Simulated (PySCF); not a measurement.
# C3H3BF2: NMR shifts at several levels of theory

Aim: compute the NMR shifts of C3H3BF2 (`FBC1=C(F)C1`) at several levels, and see how far they spread and what each costs.

Computed with PySCF 2.14.0, with density-fitted response routines of our own, on a single molecule in the gas phase. Atoms are numbered from 0 throughout.

### 1 The starting structure

9 atoms, charge 0, multiplicity 1; geometry from: PBE0-D3(BJ)/def2-SVP.

Bonds of the start (Å): F0–B1 1.32, B1–C2 1.53, C2–C3 1.30, C3–F4 1.30, C3–C5 1.45, C5–C2 1.57, B1–H6 1.21, C5–H7 1.10, C5–H8 1.10.

### 2 Nuclear shieldings: PBE0/pcSseg-2

What the job is given:

```
{"job": {"kind": "nmr", "xc": "PBE0", "basis": "pcSseg-2", "pop": false}, "charge": 0, "multiplicity": 1}
F      2.415055     0.807970    -0.240112
B      1.696791    -0.283619    -0.030626
C      0.174988    -0.181100     0.014618
C     -1.024921    -0.670248     0.141496
F     -1.761235    -1.722183     0.330357
C     -1.073416     0.763758    -0.078096
H      2.282908    -1.329830     0.119133
H     -1.286671     1.445722     0.759195
H     -1.367012     1.164114    -1.060602
```

Method: GIAO PBE0/pcSseg-2 NMR shielding, non-relativistic, gas phase.

Launch:

```console
> OMP_NUM_THREADS=1 python probes_run.py task.json out
```

This one command runs all jobs of the session in turn.

Log:

```text
coarse grid: 8376 points
cycle   1  E = -340.3169205784  dE =  9.403e-01  |g| = 6.313e-01  |ddm| = 2.275e+00
cycle   2  E = -340.2204457537  dE =  9.647e-02  |g| = 9.760e-01  |ddm| = 9.343e-01
cycle   3  E = -340.3831987184  dE = -1.628e-01  |g| = 1.160e-01  |ddm| = 6.149e-01
cycle   4  E = -340.3856265154  dE = -2.428e-03  |g| = 5.642e-02  |ddm| = 1.238e-01
cycle   5  E = -340.3862453822  dE = -6.189e-04  |g| = 1.763e-02  |ddm| = 4.101e-02
cycle   6  E = -340.3863073355  dE = -6.195e-05  |g| = 4.219e-03  |ddm| = 1.430e-02
cycle   7  E = -340.3863110374  dE = -3.702e-06  |g| = 6.672e-04  |ddm| = 3.592e-03
final grid: 84160 points
cycle   8  E = -340.3864748882  dE = -9.704e-05  |g| = 4.928e-03  |ddm| = 3.977e-02
cycle   9  E = -340.3864731578  dE =  1.730e-06  |g| = 5.708e-03  |ddm| = 8.901e-03
cycle  10  E = -340.3864801083  dE = -6.951e-06  |g| = 1.004e-03  |ddm| = 4.099e-03
cycle  11  E = -340.3864802525  dE = -1.443e-07  |g| = 2.976e-04  |ddm| = 7.954e-04
cycle  12  E = -340.3864802647  dE = -1.214e-08  |g| = 7.918e-05  |ddm| = 2.328e-04
cycle  13  E = -340.3864802659  dE = -1.259e-09  |g| = 4.110e-05  |ddm| = 8.209e-05
cycle  14  E = -340.3864802663  dE = -4.082e-10  |g| = 4.969e-06  |ddm| = 2.839e-05
converged SCF energy = -340.3864802663

GIAO shielding tensors (ppm)
atom      isotropic    diamagn.    paramagn.     s11        s22        s33       span
  0 F      212.601     467.918    -255.317     19.215    121.108    497.481    478.267
  1 B       58.747     193.365    -134.617     29.186     57.321     89.735     60.549
  2 C       99.785     261.788    -162.003     -0.268    126.082    173.541    173.809
  3 C        0.759     257.451    -256.692   -136.880     56.138     83.020    219.901
  4 F      264.355     466.034    -201.678     82.602    206.381    504.084    421.483
  5 C      161.990     246.890     -84.900    125.090    154.002    206.878     81.788
  6 H       25.763      27.937      -2.174     23.784     25.662     27.843      4.059
  7 H       29.109      29.639      -0.530     24.823     26.335     36.168     11.345
  8 H       29.122      29.619      -0.496     24.843     26.326     36.198     11.355
```

Run time: 19 s. Hardware: 1 thread of Intel Xeon 6975P-C, shared host; peak memory 0.95 GiB.

The references, computed at this level on geometries of the same kind, shield at (ppm): ¹H TMS 31.25, ¹³C TMS 184.1, ¹⁹F CFCl3 175.8, ¹¹B BF3·OEt2 99.1. Their shielding less the atom's gives the shift. The references are single molecules in the gas phase, so shifts against H2O, NH3, PH3, H3PO4 or CFCl3 are not on the usual liquid scales and can be off by tens of ppm. Atoms listed in one row are averaged.

```csv
atoms,environment,σ (ppm),δ (ppm)
C3,fully substituted alkene carbon bonded to F,0.8,183.4
C2,fully substituted alkene carbon,99.8,84.3
C5,three-membered-ring carbon,162.0,22.1
H6,"hydrogen on a boron bonded to C, F",25.76,5.48
"H7, H8",hydrogen on a three-membered-ring carbon,29.12,2.13
F0,fluorine bonded to B,212.6,-36.8
F4,vinylic fluorine,264.4,-88.5
B1,"boron bonded to C, F, H",58.7,40.3
```

Ring of atoms C2, C3, C5: NICS(0) -30.2, NICS(1) -5.7, NICS(1)zz -10.8 ppm (means of both faces).

In rings of three or four atoms NICS is ruled by the nearby σ bonds, so it says little on aromaticity.

### 3 Shielding tensors: mPW1PW91/pcSseg-2

Same as in step 2 but for these lines:

```diff
@@ -1,2 +1,2 @@
-{"job": {"kind": "nmr", "xc": "PBE0", "basis": "pcSseg-2", "pop": false}, "charge": 0, "multiplicity": 1}
+{"job": {"kind": "nmr", "xc": "mPW1PW91", "basis": "pcSseg-2", "pop": false}, "charge": 0, "multiplicity": 1}
 F      2.415055     0.807970    -0.240112
```

With the program's defaults for keys left out, this is: GIAO mPW1PW91/pcSseg-2 NMR shielding, non-relativistic, gas phase.

Log:

```text
coarse grid: 8376 points
cycle   1  E = -340.5967548044  dE =  9.408e-01  |g| = 6.499e-01  |ddm| = 2.267e+00
cycle   2  E = -340.4977230597  dE =  9.903e-02  |g| = 1.000e+00  |ddm| = 9.341e-01
cycle   3  E = -340.6661188564  dE = -1.684e-01  |g| = 1.158e-01  |ddm| = 6.153e-01
cycle   4  E = -340.6685329284  dE = -2.414e-03  |g| = 5.591e-02  |ddm| = 1.233e-01
cycle   5  E = -340.6691359247  dE = -6.030e-04  |g| = 1.820e-02  |ddm| = 4.139e-02
cycle   6  E = -340.6692027776  dE = -6.685e-05  |g| = 4.249e-03  |ddm| = 1.453e-02
cycle   7  E = -340.6692065507  dE = -3.773e-06  |g| = 6.901e-04  |ddm| = 3.602e-03
final grid: 84160 points
cycle   8  E = -340.6682337773  dE = -9.171e-05  |g| = 3.865e-03  |ddm| = 3.937e-02
cycle   9  E = -340.6682330719  dE =  7.054e-07  |g| = 4.229e-03  |ddm| = 6.352e-03
cycle  10  E = -340.6682366865  dE = -3.615e-06  |g| = 8.285e-04  |ddm| = 2.977e-03
cycle  11  E = -340.6682367841  dE = -9.753e-08  |g| = 3.027e-04  |ddm| = 7.089e-04
cycle  12  E = -340.6682367972  dE = -1.319e-08  |g| = 9.180e-05  |ddm| = 2.456e-04
cycle  13  E = -340.6682367992  dE = -1.942e-09  |g| = 3.628e-05  |ddm| = 8.512e-05
cycle  14  E = -340.6682367995  dE = -3.049e-10  |g| = 4.227e-06  |ddm| = 2.451e-05
converged SCF energy = -340.6682367995

GIAO shielding tensors (ppm)
atom      isotropic    diamagn.    paramagn.     s11        s22        s33       span
  0 F      214.648     467.928    -253.279     21.697    125.041    497.207    475.509
  1 B       58.955     193.578    -134.624     29.686     57.619     89.559     59.873
  2 C       99.064     261.515    -162.450     -1.164    124.991    173.366    174.530
  3 C        0.145     257.582    -257.437   -137.923     55.675     82.682    220.606
  4 F      265.002     466.254    -201.252     83.314    207.998    503.695    420.381
  5 C      161.349     247.336     -85.986    124.404    153.159    206.485     82.081
  6 H       25.844      28.028      -2.185     23.870     25.752     27.910      4.040
  7 H       29.162      29.651      -0.488     24.900     26.398     36.188     11.288
  8 H       29.176      29.630      -0.454     24.920     26.390     36.218     11.298
```

It took 19 s on 1 thread of Intel Xeon 6975P-C, shared host; peak memory 0.95 GiB.

This run: δ C3 183.4, C2 84.5, C5 22.2, F0 -37.5, H6 5.45, H7 2.12 ppm (means over like atoms).

### 4 Nuclear shieldings: WP04/pcSseg-2

Same as in step 3 but for these lines:

```diff
@@ -1,2 +1,2 @@
-{"job": {"kind": "nmr", "xc": "mPW1PW91", "basis": "pcSseg-2", "pop": false}, "charge": 0, "multiplicity": 1}
+{"job": {"kind": "nmr", "xc": "WP04", "basis": "pcSseg-2", "pop": false}, "charge": 0, "multiplicity": 1}
 F      2.415055     0.807970    -0.240112
```

Level: GIAO WP04/pcSseg-2 NMR shielding, non-relativistic, gas phase.

Log:

```text
coarse grid: 8376 points
cycle   1  E = -347.5015780282  dE =  8.811e-01  |g| = 1.049e+00  |ddm| = 2.273e+00
cycle   2  E = -347.1788810544  dE =  3.227e-01  |g| = 1.755e+00  |ddm| = 1.463e+00
cycle   3  E = -347.6547946008  dE = -4.759e-01  |g| = 2.379e-01  |ddm| = 1.003e+00
cycle   4  E = -347.6655683696  dE = -1.077e-02  |g| = 8.416e-02  |ddm| = 2.252e-01
cycle   5  E = -347.6664496924  dE = -8.813e-04  |g| = 5.334e-02  |ddm| = 7.717e-02
cycle   6  E = -347.6671220136  dE = -6.723e-04  |g| = 9.323e-03  |ddm| = 3.952e-02
cycle   7  E = -347.6671412409  dE = -1.923e-05  |g| = 2.282e-03  |ddm| = 8.253e-03
cycle   8  E = -347.6671419699  dE = -7.291e-07  |g| = 9.500e-04  |ddm| = 1.624e-03
final grid: 84160 points
cycle   9  E = -347.6686625650  dE = -1.676e-04  |g| = 7.411e-03  |ddm| = 5.267e-02
cycle  10  E = -347.6686501161  dE =  1.245e-05  |g| = 1.094e-02  |ddm| = 1.221e-02
cycle  11  E = -347.6686732311  dE = -2.312e-05  |g| = 1.443e-03  |ddm| = 6.546e-03
cycle  12  E = -347.6686735180  dE = -2.869e-07  |g| = 5.508e-04  |ddm| = 1.300e-03
cycle  13  E = -347.6686735639  dE = -4.585e-08  |g| = 2.754e-04  |ddm| = 5.146e-04
cycle  14  E = -347.6686735805  dE = -1.662e-08  |g| = 7.553e-05  |ddm| = 2.226e-04
cycle  15  E = -347.6686735819  dE = -1.401e-09  |g| = 1.228e-05  |ddm| = 5.706e-05
cycle  16  E = -347.6686735819  dE = -3.627e-11  |g| = 4.661e-06  |ddm| = 1.010e-05
converged SCF energy = -347.6686735819

GIAO shielding tensors (ppm)
atom      isotropic    diamagn.    paramagn.     s11        s22        s33       span
  0 F      237.070     471.167    -234.097     53.893    168.878    488.440    434.548
  1 B       54.946     192.793    -137.847     27.743     54.395     82.700     54.957
  2 C       87.186     258.293    -171.108    -12.169    108.459    165.267    177.436
  3 C       -8.478     260.258    -268.737   -144.652     43.255     75.962    220.615
  4 F      268.755     468.951    -200.196     90.937    229.134    486.195    395.258
  5 C      148.558     247.313     -98.755    110.149    139.560    195.964     85.815
  6 H       26.729      28.683      -1.954     24.801     26.776     28.610      3.810
  7 H       29.490      29.957      -0.467     25.562     26.979     35.928     10.366
  8 H       29.502      29.935      -0.433     25.578     26.973     35.954     10.376
```

Run time: 20 s. Hardware: 1 thread of Intel Xeon 6975P-C, shared host; peak memory 0.95 GiB.

In short: δ C3 180.6, C2 84.9, C5 23.5, F0 -59.7, H6 4.88, H7 2.12 ppm (means over like atoms).

### 5 NMR shieldings: B97-2/pcSseg-2

Same as in step 4 but for these lines:

```diff
@@ -1,2 +1,2 @@
-{"job": {"kind": "nmr", "xc": "WP04", "basis": "pcSseg-2", "pop": false}, "charge": 0, "multiplicity": 1}
+{"job": {"kind": "nmr", "xc": "B97-2", "basis": "pcSseg-2", "pop": false}, "charge": 0, "multiplicity": 1}
 F      2.415055     0.807970    -0.240112
```

Level: GIAO B97-2/pcSseg-2 NMR shielding, non-relativistic, gas phase.

Log:

```text
coarse grid: 8376 points
cycle   1  E = -340.5714879490  dE =  9.183e-01  |g| = 6.768e-01  |ddm| = 2.274e+00
cycle   2  E = -340.4539770950  dE =  1.175e-01  |g| = 1.068e+00  |ddm| = 9.980e-01
cycle   3  E = -340.6447438114  dE = -1.908e-01  |g| = 1.282e-01  |ddm| = 6.651e-01
cycle   4  E = -340.6478012270  dE = -3.057e-03  |g| = 5.827e-02  |ddm| = 1.362e-01
cycle   5  E = -340.6484439401  dE = -6.427e-04  |g| = 2.132e-02  |ddm| = 4.499e-02
cycle   6  E = -340.6485394366  dE = -9.550e-05  |g| = 4.455e-03  |ddm| = 1.654e-02
cycle   7  E = -340.6485436088  dE = -4.172e-06  |g| = 8.575e-04  |ddm| = 3.940e-03
final grid: 84160 points
cycle   8  E = -340.6434383216  dE = -1.094e-04  |g| = 1.129e-02  |ddm| = 6.025e-02
cycle   9  E = -340.6434147271  dE =  2.359e-05  |g| = 1.690e-02  |ddm| = 1.272e-02
cycle  10  E = -340.6434548947  dE = -4.017e-05  |g| = 1.101e-03  |ddm| = 7.553e-03
cycle  11  E = -340.6434551070  dE = -2.122e-07  |g| = 5.740e-04  |ddm| = 1.174e-03
cycle  12  E = -340.6434551807  dE = -7.372e-08  |g| = 1.893e-04  |ddm| = 4.920e-04
cycle  13  E = -340.6434551889  dE = -8.241e-09  |g| = 2.990e-05  |ddm| = 1.627e-04
cycle  14  E = -340.6434551891  dE = -2.119e-10  |g| = 5.801e-06  |ddm| = 2.569e-05
converged SCF energy = -340.6434551891

GIAO shielding tensors (ppm)
atom      isotropic    diamagn.    paramagn.     s11        s22        s33       span
  0 F      221.479     468.253    -246.774     33.296    135.736    495.404    462.108
  1 B       61.654     193.776    -132.122     34.490     60.506     89.966     55.476
  2 C      101.646     261.994    -160.348      4.418    126.645    173.876    169.458
  3 C        3.737     257.911    -254.173   -130.208     56.433     84.987    215.194
  4 F      266.330     466.762    -200.432     86.532    211.298    501.159    414.627
  5 C      161.411     247.350     -85.940    125.051    153.082    206.100     81.048
  6 H       25.985      28.085      -2.100     23.989     25.944     28.023      4.034
  7 H       29.227      29.735      -0.508     24.969     26.516     36.195     11.227
  8 H       29.240      29.713      -0.473     24.988     26.508     36.224     11.236
```

Wall time 19 s (1 thread of Intel Xeon 6975P-C, shared host); peak memory 0.95 GiB.

This run: δ C3 179.7, C2 81.8, C5 22.1, F0 -44.1, H6 5.37, H7 2.13 ppm (means over like atoms).

### 6 NMR shieldings: BHandHLYP/pcSseg-2

Same as in step 5 but for these lines:

```diff
@@ -1,2 +1,2 @@
-{"job": {"kind": "nmr", "xc": "B97-2", "basis": "pcSseg-2", "pop": false}, "charge": 0, "multiplicity": 1}
+{"job": {"kind": "nmr", "xc": "BHandHLYP", "basis": "pcSseg-2", "pop": false}, "charge": 0, "multiplicity": 1}
 F      2.415055     0.807970    -0.240112
```

With the program's defaults for keys left out, this is: GIAO BHandHLYP/pcSseg-2 NMR shielding, non-relativistic, gas phase.

Log:

```text
coarse grid: 8376 points
cycle   1  E = -340.5130331001  dE =  1.083e+00  |g| = 6.470e-01  |ddm| = 2.244e+00
cycle   2  E = -340.5039314412  dE =  9.102e-03  |g| = 7.366e-01  |ddm| = 7.321e-01
cycle   3  E = -340.5893189936  dE = -8.539e-02  |g| = 5.623e-02  |ddm| = 4.089e-01
cycle   4  E = -340.5899067150  dE = -5.877e-04  |g| = 3.237e-02  |ddm| = 6.209e-02
cycle   5  E = -340.5901207257  dE = -2.140e-04  |g| = 1.020e-02  |ddm| = 3.021e-02
cycle   6  E = -340.5901416086  dE = -2.088e-05  |g| = 2.593e-03  |ddm| = 7.833e-03
cycle   7  E = -340.5901432184  dE = -1.610e-06  |g| = 5.285e-04  |ddm| = 2.905e-03
final grid: 84160 points
cycle   8  E = -340.5912112790  dE = -3.992e-05  |g| = 2.584e-03  |ddm| = 2.459e-02
cycle   9  E = -340.5912115614  dE = -2.825e-07  |g| = 2.263e-03  |ddm| = 4.365e-03
cycle  10  E = -340.5912125680  dE = -1.007e-06  |g| = 4.083e-04  |ddm| = 1.629e-03
cycle  11  E = -340.5912125893  dE = -2.137e-08  |g| = 1.792e-04  |ddm| = 2.925e-04
cycle  12  E = -340.5912125951  dE = -5.746e-09  |g| = 2.610e-05  |ddm| = 1.456e-04
cycle  13  E = -340.5912125953  dE = -1.796e-10  |g| = 1.517e-05  |ddm| = 3.379e-05
converged SCF energy = -340.5912125953

GIAO shielding tensors (ppm)
atom      isotropic    diamagn.    paramagn.     s11        s22        s33       span
  0 F      239.018     468.457    -229.439     54.236    164.501    498.318    444.082
  1 B       62.843     191.960    -129.117     32.499     63.862     92.167     59.667
  2 C       99.547     260.508    -160.961     -3.552    125.646    176.545    180.097
  3 C       -0.156     256.441    -256.596   -152.212     62.382     89.363    241.574
  4 F      284.273     466.474    -182.201    107.269    236.339    509.210    401.941
  5 C      164.431     244.024     -79.593    127.304    155.498    210.493     83.189
  6 H       26.205      27.874      -1.668     24.020     26.285     28.311      4.292
  7 H       29.296      29.722      -0.426     24.880     26.455     36.554     11.674
  8 H       29.310      29.704      -0.394     24.899     26.447     36.584     11.684
```

Run time: 18 s. Hardware: 1 thread of Intel Xeon 6975P-C, shared host; peak memory 0.95 GiB.

In short: δ C3 184.4, C2 84.7, C5 19.8, F0 -37.0, H6 5.24, H7 2.15 ppm (means over like atoms).

### 7 NMR shieldings: CAM-B3LYP/pcSseg-2

Same as in step 6 but for these lines:

```diff
@@ -1,2 +1,2 @@
-{"job": {"kind": "nmr", "xc": "BHandHLYP", "basis": "pcSseg-2", "pop": false}, "charge": 0, "multiplicity": 1}
+{"job": {"kind": "nmr", "xc": "CAM-B3LYP", "basis": "pcSseg-2", "pop": false}, "charge": 0, "multiplicity": 1}
 F      2.415055     0.807970    -0.240112
```

Level: GIAO CAM-B3LYP/pcSseg-2 NMR shielding, non-relativistic, gas phase.

Log:

```text
coarse grid: 8376 points
cycle   1  E = -340.5457206634  dE =  1.056e+00  |g| = 6.793e-01  |ddm| = 2.212e+00
cycle   2  E = -340.5077214531  dE =  3.800e-02  |g| = 8.872e-01  |ddm| = 8.213e-01
cycle   3  E = -340.6273401459  dE = -1.196e-01  |g| = 5.761e-02  |ddm| = 4.628e-01
cycle   4  E = -340.6279088926  dE = -5.687e-04  |g| = 2.925e-02  |ddm| = 5.203e-02
cycle   5  E = -340.6280605993  dE = -1.517e-04  |g| = 9.321e-03  |ddm| = 2.743e-02
cycle   6  E = -340.6280734630  dE = -1.286e-05  |g| = 2.916e-03  |ddm| = 6.834e-03
cycle   7  E = -340.6280753392  dE = -1.876e-06  |g| = 6.939e-04  |ddm| = 2.999e-03
final grid: 84160 points
cycle   8  E = -340.6287244789  dE = -7.158e-05  |g| = 3.928e-03  |ddm| = 2.727e-02
cycle   9  E = -340.6287239710  dE =  5.079e-07  |g| = 4.330e-03  |ddm| = 5.536e-03
cycle  10  E = -340.6287271587  dE = -3.188e-06  |g| = 6.173e-04  |ddm| = 2.538e-03
cycle  11  E = -340.6287272035  dE = -4.482e-08  |g| = 2.647e-04  |ddm| = 5.191e-04
cycle  12  E = -340.6287272179  dE = -1.442e-08  |g| = 5.698e-05  |ddm| = 2.252e-04
cycle  13  E = -340.6287272186  dE = -7.285e-10  |g| = 1.989e-05  |ddm| = 5.203e-05
converged SCF energy = -340.6287272186

GIAO shielding tensors (ppm)
atom      isotropic    diamagn.    paramagn.     s11        s22        s33       span
  0 F      214.903     468.128    -253.225     24.284    122.801    497.623    473.339
  1 B       55.915     191.903    -135.989     23.557     55.641     88.546     64.989
  2 C       95.902     258.685    -162.783     -5.767    121.511    171.962    177.730
  3 C       -5.073     255.773    -260.846   -152.117     53.644     83.254    235.371
  4 F      273.096     466.535    -193.439     96.176    215.974    507.139    410.963
  5 C      161.569     243.909     -82.340    124.394    153.844    206.469     82.075
  6 H       25.897      28.012      -2.115     23.864     25.834     27.992      4.128
  7 H       29.184      29.753      -0.569     24.906     26.440     36.207     11.301
  8 H       29.198      29.739      -0.541     24.926     26.431     36.236     11.310
```

Wall time 25 s (1 thread of Intel Xeon 6975P-C, shared host); peak memory 1.1 GiB.

In short: δ C3 187.6, C2 86.7, C5 21.0, F0 -28.9, H6 5.44, H7 2.15 ppm (means over like atoms).

### 8 NMR shieldings: wB97X-D/pcSseg-2

Same as in step 7 but for these lines:

```diff
@@ -1,2 +1,2 @@
-{"job": {"kind": "nmr", "xc": "CAM-B3LYP", "basis": "pcSseg-2", "pop": false}, "charge": 0, "multiplicity": 1}
+{"job": {"kind": "nmr", "xc": "wB97X-D", "basis": "pcSseg-2", "pop": false}, "charge": 0, "multiplicity": 1}
 F      2.415055     0.807970    -0.240112
```

Method: GIAO wB97X-D/pcSseg-2 NMR shielding, non-relativistic, gas phase.

Log:

```text
coarse grid: 8376 points
cycle   1  E = -340.5594315212  dE =  1.093e+00  |g| = 6.837e-01  |ddm| = 2.232e+00
cycle   2  E = -340.5496869577  dE =  9.745e-03  |g| = 7.999e-01  |ddm| = 7.300e-01
cycle   3  E = -340.6441855926  dE = -9.450e-02  |g| = 4.973e-02  |ddm| = 3.867e-01
cycle   4  E = -340.6447256214  dE = -5.400e-04  |g| = 2.116e-02  |ddm| = 4.855e-02
cycle   5  E = -340.6448217558  dE = -9.613e-05  |g| = 7.265e-03  |ddm| = 2.498e-02
cycle   6  E = -340.6448322087  dE = -1.045e-05  |g| = 1.762e-03  |ddm| = 7.270e-03
cycle   7  E = -340.6448335668  dE = -1.358e-06  |g| = 1.066e-03  |ddm| = 2.889e-03
final grid: 84160 points
cycle   8  E = -340.6457874141  dE = -1.867e-04  |g| = 9.911e-03  |ddm| = 4.801e-02
cycle   9  E = -340.6457831262  dE =  4.288e-06  |g| = 1.171e-02  |ddm| = 1.051e-02
cycle  10  E = -340.6458032366  dE = -2.011e-05  |g| = 7.075e-04  |ddm| = 5.070e-03
cycle  11  E = -340.6458033180  dE = -8.145e-08  |g| = 4.270e-04  |ddm| = 8.264e-04
cycle  12  E = -340.6458033641  dE = -4.605e-08  |g| = 1.089e-04  |ddm| = 3.606e-04
cycle  13  E = -340.6458033675  dE = -3.444e-09  |g| = 3.777e-05  |ddm| = 1.213e-04
cycle  14  E = -340.6458033683  dE = -8.445e-10  |g| = 1.512e-05  |ddm| = 6.665e-05
converged SCF energy = -340.6458033683

GIAO shielding tensors (ppm)
atom      isotropic    diamagn.    paramagn.     s11        s22        s33       span
  0 F      222.827     466.541    -243.714     34.022    135.311    499.147    465.125
  1 B       60.622     193.821    -133.198     31.557     59.943     90.367     58.810
  2 C      100.151     260.744    -160.593     -0.273    125.482    175.245    175.519
  3 C       -0.446     257.061    -257.507   -143.258     56.942     84.979    228.237
  4 F      272.668     465.733    -193.065     94.558    216.246    507.200    412.642
  5 C      163.204     246.361     -83.157    126.465    155.011    208.137     81.672
  6 H       25.979      27.982      -2.003     23.936     25.956     28.044      4.108
  7 H       29.263      29.662      -0.399     24.988     26.460     36.340     11.352
  8 H       29.276      29.646      -0.370     25.008     26.451     36.369     11.361
```

Wall time 24 s (1 thread of Intel Xeon 6975P-C, shared host); peak memory 0.99 GiB.

This run: δ C3 184.9, C2 84.3, C5 21.2, F0 -36.4, H6 5.38, H7 2.09 ppm (means over like atoms).

[end of part 1 of 2]
